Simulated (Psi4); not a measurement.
# MN15/aug-cc-pVDZ (sweep point 4) run of H2Se (SeH2)

Aim: the vertical ionisation energy of H2Se (SeH2) at MN15/aug-cc-pVDZ (sweep point 4), from 2 runs. 

The calculation is run with Psi4 1.11.

### Step 1. The molecule

The species is H2Se (3 atoms), meant as a singlet with charge 0. As SMILES, `[H][Se][H]`. The shape comes from GFN2-xTB, which is rough for such elements, and wasn't checked as a minimum.

Bond lengths: Se1–H2 1.436 Å, Se1–H3 1.439 Å. Angles: H2–Se1–H3 91.3°.

### Step 2. The energy at MN15/aug-cc-pVDZ (sweep point 4)

Contents of input.dat:

```
memory 1.6 GB

molecule molecule1 {
  0 1
  Se     0.005610    -0.007800    -0.669670
  H      1.025160    -0.016960     0.342160
  H     -1.030770     0.024760     0.327510
  symmetry c1
}

set {
  basis                aug-cc-pVDZ
  puream               true
  scf_type             pk
  dft_radial_points    99
  dft_spherical_points 590
}

energy_value, wavefunction = energy("mn15", return_wfn=True)
```

Started as:

```console
psi4 -i input.dat -o output.dat -n 1
```

output.dat:

```text
[...]
  Running in c1 symmetry.
[...]
  Nuclear repulsion =   25.289537400847042
[...]
  Multiplicity = 1
[...]
  Nalpha       = 18
  Nbeta        = 18
[...]
    Number of basis functions: 54
[...]
   @RKS iter   1: -2402.64393312720404   -2.08818e+00   1.85941e-02 ADIIS/DIIS
[...]
   @RKS iter   7: -2403.02782184905118   -3.76881e-08   3.83079e-07 DIIS
[...]
    Orbital Energies [Eh]
    ---------------------
    Doubly Occupied:
       1A   -451.137312     2A    -56.907864     3A    -51.767732
       4A    -51.765825     5A    -51.762050     6A     -7.473369
       7A     -5.679297     8A     -5.674999     9A     -5.664601
      10A     -2.190154    11A     -2.189338    12A     -2.180575
      13A     -2.177249    14A     -2.175667    15A     -0.757265
      16A     -0.461279    17A     -0.392656    18A     -0.286682
[...]
  @RKS Final Energy: -2403.02782184905118
   => Energetics <=
    Nuclear Repulsion Energy =             25.2895374008470419
    One-Electron Energy =               -3393.1666685287354994
    Two-Electron Energy =                1015.0978938244196570
    DFT Exchange-Correlation Energy =     -50.2485845455827942
    Empirical Dispersion Energy =           0.0000000000000000
    VV10 Nonlocal Energy =                  0.0000000000000000
    Total Energy =                      -2403.0278218490511790
[...]
 Multipole Moments:
 ------------------------------------------------------------------------------------
     Multipole            Electronic (a.u.)      Nuclear  (a.u.)        Total (a.u.)
 ------------------------------------------------------------------------------------
 L = 1.  Multiply by 2.5417464519 to convert [e a0] to [Debye]
 Dipole X            :         -0.0161141            0.0182186            0.0021045
 Dipole Y            :         -1.8098827            2.1154382            0.3055556
 Dipole Z            :         -0.0000000           -0.0000000           -0.0000000
 Magnitude           :                                                    0.3055628
[...]
```

It took 9.3 s on 1 thread of Intel Xeon Platinum 8488C (Sapphire Rapids), shared host; peak memory 1.1 GiB.

### Step 3. The doublet cation, same level

Contents of calc.in:

```
memory 1.6 GB

molecule {
  1 2
  Se     0.005610    -0.007800    -0.669670
  H      1.025160    -0.016960     0.342160
  H     -1.030770     0.024760     0.327510
  symmetry c1
}

set reference uks
set puream true
set scf_type pk
set dft_radial_points 99
set dft_spherical_points 590
set maxiter 150

e_tot, wfn = energy('mn15/aug-cc-pVDZ', return_wfn=True)
```

Started as:

```console
psi4 -n 1 calc.in calc.out
```

calc.out:

```text
[...]
  Running in c1 symmetry.
[...]
  Nuclear repulsion =   25.289537400847042
[...]
  Multiplicity = 2
[...]
  Nalpha       = 18
  Nbeta        = 17
[...]
    Number of basis functions: 54
[...]
   @UKS iter   1: -2402.45250406723653   -1.89676e+00   1.58734e-02 DIIS/ADIIS
[...]
   @UKS iter   8: -2402.66768686597379   -1.87174e-08   1.56156e-07 DIIS
[...]
   @S^2 Observed:                7.544400381E-01
[...]
    Orbital Energies [Eh]
    ---------------------
    Alpha Occupied:
       1A   -451.497986     2A    -57.267778     3A    -52.125680
       4A    -52.124532     5A    -52.122466     6A     -7.831037
       7A     -6.035857     8A     -6.030574     9A     -6.026005
      10A     -2.544819    11A     -2.543831    12A     -2.540342
      13A     -2.537705    14A     -2.536198    15A     -1.100972
      16A     -0.768405    17A     -0.705576    18A     -0.646371
    Alpha Virtual:
      19A     -0.235423    20A     -0.201561    21A     -0.115891
      22A     -0.080470    23A     -0.075084    24A     -0.073059
      25A     -0.063821    26A     -0.063371    27A     -0.056082
[...]
  @UKS Final Energy: -2402.66768686597379
   => Energetics <=
    Nuclear Repulsion Energy =             25.2895374008470419
    One-Electron Energy =               -3380.6285853822973877
    Two-Electron Energy =                1002.7506444278593563
    DFT Exchange-Correlation Energy =     -50.0792833123829908
    Empirical Dispersion Energy =           0.0000000000000000
    VV10 Nonlocal Energy =                  0.0000000000000000
    Total Energy =                      -2402.6676868659737920
[...]
 Multipole Moments:
 ------------------------------------------------------------------------------------
     Multipole            Electronic (a.u.)      Nuclear  (a.u.)        Total (a.u.)
 ------------------------------------------------------------------------------------
 L = 1.  Multiply by 2.5417464519 to convert [e a0] to [Debye]
 Dipole X            :         -0.0128911            0.0182186            0.0053275
 Dipole Y            :         -1.5100842            2.1154382            0.6053540
 Dipole Z            :         -0.0000000           -0.0000000           -0.0000000
 Magnitude           :                                                    0.6053775
[...]
```

It took 14 s on 1 thread of Intel Xeon Platinum 8488C (Sapphire Rapids), shared host; peak memory 1.1 GiB.

### Step 4. What came out

At MN15/aug-cc-pVDZ (sweep point 4):

```
                                          quantity           value
                        singlet H2Se: total energy  -2403.02782 Eh
                       singlet H2Se: dipole moment          0.78 D
                         singlet H2Se: HOMO energy        -7.80 eV
                         singlet H2Se: LUMO energy         0.48 eV
                       singlet H2Se: HOMO–LUMO gap         8.28 eV
                      doublet cation: total energy  -2402.66769 Eh
doublet cation: HOMO energy (highest over α and β)       -17.59 eV
 doublet cation: LUMO energy (lowest over α and β)       -11.65 eV
                              doublet cation: ⟨S²⟩           0.754
vertical ionisation energy (to the doublet cation)        9.800 eV
```

What this shows: Removing an electron at fixed nuclei costs 9.80 eV (226 kcal/mol). −ε(HOMO) before ionisation, 7.80 eV, is 2.00 eV below this ionisation energy.
